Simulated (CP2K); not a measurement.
# PM3 run of CH6B2ClN (SMILES BC(Cl)BN)

What is the vertical singlet–triplet gap of CH6B2ClN at PM3? 

The calculation is run with CP2K 2026.2.

5 further runs of the same task are left out: 2 that didn't finish, 3 set aside as unsound or not needed.

## 1. The molecule

The species is CH6B2ClN (11 atoms), meant as a singlet with charge 0. SMILES: `BC(Cl)BN`. Geometry: relaxed at GFN2-xTB. This is one conformer, not always the lowest.

Bond lengths: B1–C2 1.552 Å, C2–Cl3 1.809 Å, C2–B4 1.612 Å, B4–N5 1.376 Å, B1–H6 1.167 Å, B1–H7 1.170 Å, C2–H8 1.091 Å, B4–H9 1.168 Å, N5–H10 1.007 Å, N5–H11 1.007 Å. Some angles: B1–C2–Cl3 114.8°, B1–C2–B4 107.6°, Cl3–C2–B4 108.1°, C2–B4–N5 119.1°, B1–C2–H8 112.9°, Cl3–C2–H8 104.5°, B4–C2–H8 108.7°, C2–B1–H6 121.9°, C2–B1–H7 117.5°, C2–B4–H9 120.9°.

## 2. The energy at PM3

Contents of gas.inp:

```
&FORCE_EVAL
  METHOD QS
  &DFT
    CHARGE 0
    MULTIPLICITY 1
    ! Quickstep
    &QS
      METHOD PM3
      EPS_DEFAULT 1.0E-10
      &SE
        &COULOMB
          CUTOFF [angstrom] 50
          RC_RANGE [angstrom] 0
        &END
        &EXCHANGE
          CUTOFF [angstrom] 50
          RC_RANGE [angstrom] 0
        &END
      &END
    &END
    ! no periodic images
    &POISSON
      PERIODIC NONE
      POISSON_SOLVER ANALYTIC
    &END
    &SCF
      SCF_GUESS ATOMIC
      EPS_SCF 1.0E-07
      MAX_SCF 50
      &OT ON
        MINIMIZER DIIS
        PRECONDITIONER FULL_ALL
      &END
      &OUTER_SCF
        EPS_SCF 1.0E-07
        MAX_SCF 8
      &END
    &END
    ! extra output
    &PRINT
      &MOMENTS
        PERIODIC F
        REFERENCE COM
        MAX_MOMENT 1
      &END
      &MO_CUBES
        NLUMO 5
        NHOMO -1
        WRITE_CUBE F
      &END
      &HIRSHFELD OFF
      &END
    &END
  &END
  &SUBSYS
    ! vacuum box
    &CELL
      ABC [angstrom] 11.7 10.8 12.4
      PERIODIC NONE
    &END
    &COORD
      B      7.030740     6.271645     7.303900
      C      6.219430     5.038925     6.822110
      Cl     5.588880     3.980195     8.146170
      B      4.961150     5.584715     5.976020
      N      5.027110     5.581725     4.601290
      H      6.942130     6.679705     8.393210
      H      7.700070     6.819805     6.516000
      H      6.802640     4.367945     6.189430
      H      3.999930     5.974525     6.513810
      H      5.827140     5.263215     4.078640
      H      4.281700     5.904435     4.006790
    &END
  &END
&END

&GLOBAL
  PROJECT gas
  RUN_TYPE ENERGY
  PRINT_LEVEL MEDIUM
&END
```

The run is started by

```sh
OMP_NUM_THREADS=1 cp2k.psmp -i gas.inp > gas.out 2>&1
```

Output:

```text
CP2K| version string:                                       CP2K version 2026.2
[...]
 GLOBAL| Method name                                                        CP2K
[...]
 GLOBAL| Run type                                                         ENERGY
[...]
                             - Atoms:                                         11
[...]
                             - Spherical basis functions:                     26
[...]
 Number of electrons:                                                         28
[...]
     1 OT DIIS     0.15E+00    0.0     0.26264290       -24.8034803428 -2.48E+01
[...]
     7 OT DIIS     0.15E+00    0.0     0.00000007       -29.6321478212 -3.87E-12
  *** SCF run converged in     7 steps ***
  Core-core repulsion energy [eV]:                           1785.93109961428218
  Core Hamiltonian energy [eV]:                             -1201.52302285528799
  Two-electron integral energy [eV]:                        -2781.47965123243102
  Electronic energy [eV]:                                   -2592.26284847150328
  Total energy [eV]:                                         -806.33174885722133
  Atomic reference energy [eV]:                               805.59114759799991
  Heat of formation [kcal/mol]:                               -17.07867211577953
[...]
 SE_DIPOLE| Moment [Debye]         -0.48093577      -0.83155268       3.36001812
 SE_DIPOLE| Derivative [a.u.]       0.00000000       0.00000000       0.00000000
 *** WARNING in qs_scf_post_se.F:140 :: Printing of MO cube files not ***
 *** implemented for Semi-Empirical method.                           ***
 ENERGY| Total FORCE_EVAL ( QS ) energy [hartree]            -29.632147821212122
[...]
```

Wall time 1.1 s (1 thread of Arm Neoverse N1, shared host); peak memory 0.14 GiB.

## 3. The triplet, same level

Contents of run.inp:

```
&GLOBAL
 PROJECT run
 RUN_TYPE ENERGY
 PRINT_LEVEL MEDIUM
&END GLOBAL

&FORCE_EVAL
 METHOD QS
 &DFT
  MULTIPLICITY 3
  UKS T
  ! Quickstep
  &QS
   METHOD PM3
   EPS_DEFAULT 1.0E-10
   &SE
    &COULOMB
     CUTOFF [angstrom] 50
     RC_RANGE [angstrom] 0
    &END COULOMB
    &EXCHANGE
     CUTOFF [angstrom] 50
     RC_RANGE [angstrom] 0
    &END EXCHANGE
   &END SE
  &END QS
  ! isolated system
  &POISSON
   PERIODIC NONE
   POISSON_SOLVER ANALYTIC
  &END POISSON
  &SCF
   SCF_GUESS ATOMIC
   EPS_SCF 1.0E-07
   MAX_SCF 40
   &OT
    MINIMIZER CG
    PRECONDITIONER FULL_SINGLE_INVERSE
   &END OT
   &OUTER_SCF
    EPS_SCF 1.0E-07
    MAX_SCF 10
   &END OUTER_SCF
  &END SCF
  &PRINT
   &MOMENTS
    PERIODIC F
    REFERENCE COM
    MAX_MOMENT 1
   &END MOMENTS
   &MO_CUBES
    NLUMO 5
    NHOMO -1
    WRITE_CUBE F
   &END MO_CUBES
   &HIRSHFELD OFF
   &END HIRSHFELD
  &END PRINT
 &END DFT
 ! structure
 &SUBSYS
  ! vacuum box
  &CELL
   ABC 11.7 10.8 12.4
   PERIODIC NONE
  &END CELL
  &COORD
   B      7.030740     6.271645     7.303900
   C      6.219430     5.038925     6.822110
   Cl     5.588880     3.980195     8.146170
   B      4.961150     5.584715     5.976020
   N      5.027110     5.581725     4.601290
   H      6.942130     6.679705     8.393210
   H      7.700070     6.819805     6.516000
   H      6.802640     4.367945     6.189430
   H      3.999930     5.974525     6.513810
   H      5.827140     5.263215     4.078640
   H      4.281700     5.904435     4.006790
  &END COORD
 &END SUBSYS
&END FORCE_EVAL
```

The run is started by

```sh
OMP_NUM_THREADS=1 cp2k.psmp -i run.inp > run.out 2>&1
```

Output:

```text
CP2K| version string:                                       CP2K version 2026.2
[...]
 GLOBAL| Method name                                                        CP2K
[...]
 GLOBAL| Run type                                                         ENERGY
[...]
                             - Atoms:                                         11
[...]
                             - Spherical basis functions:                     26
[...]
 Number of electrons:                                                         15
[...]
     1 OT CG       0.80E-01    0.0     0.16464225       -24.8147772999 -2.48E+01
[...]
    25 OT CG       0.34E+00    0.0     0.00000009       -29.5005675367 -2.97E-12
  *** SCF run converged in    25 steps ***
  Core-core repulsion energy [eV]:                           1785.93109961428218
  Core Hamiltonian energy [eV]:                             -1192.69206436095874
  Two-electron integral energy [eV]:                        -2791.98060496213157
  Electronic energy [eV]:                                   -2588.68236684202475
  Total energy [eV]:                                         -802.75126722774246
  Atomic reference energy [eV]:                               805.59114759799991
  Heat of formation [kcal/mol]:                                65.48920230389105
[...]
 SE_DIPOLE| Moment [Debye]          0.30575803       0.63363135       1.72543902
 SE_DIPOLE| Derivative [a.u.]       0.00000000       0.00000000       0.00000000
 *** WARNING in qs_scf_post_se.F:140 :: Printing of MO cube files not ***
 *** implemented for Semi-Empirical method.                           ***
 ENERGY| Total FORCE_EVAL ( QS ) energy [hartree]            -29.500567536712325
[...]
```

Wall time 3.6 s (1 thread of Arm Neoverse N1, shared host); peak memory 0.14 GiB.

## 4. Results

Level: PM3.

```
                                        quantity           value
                           singlet: total energy    -29.63215 Eh
                          singlet: dipole moment          3.49 D
                      singlet: heat of formation  -17.1 kcal/mol
                           triplet: total energy    -29.50057 Eh
                          triplet: dipole moment          1.86 D
                      triplet: heat of formation   65.5 kcal/mol
vertical energy of the triplet above the singlet        3.580 eV
```

What this shows: At this shape the triplet lies 3.58 eV (345 kJ/mol) above the singlet.
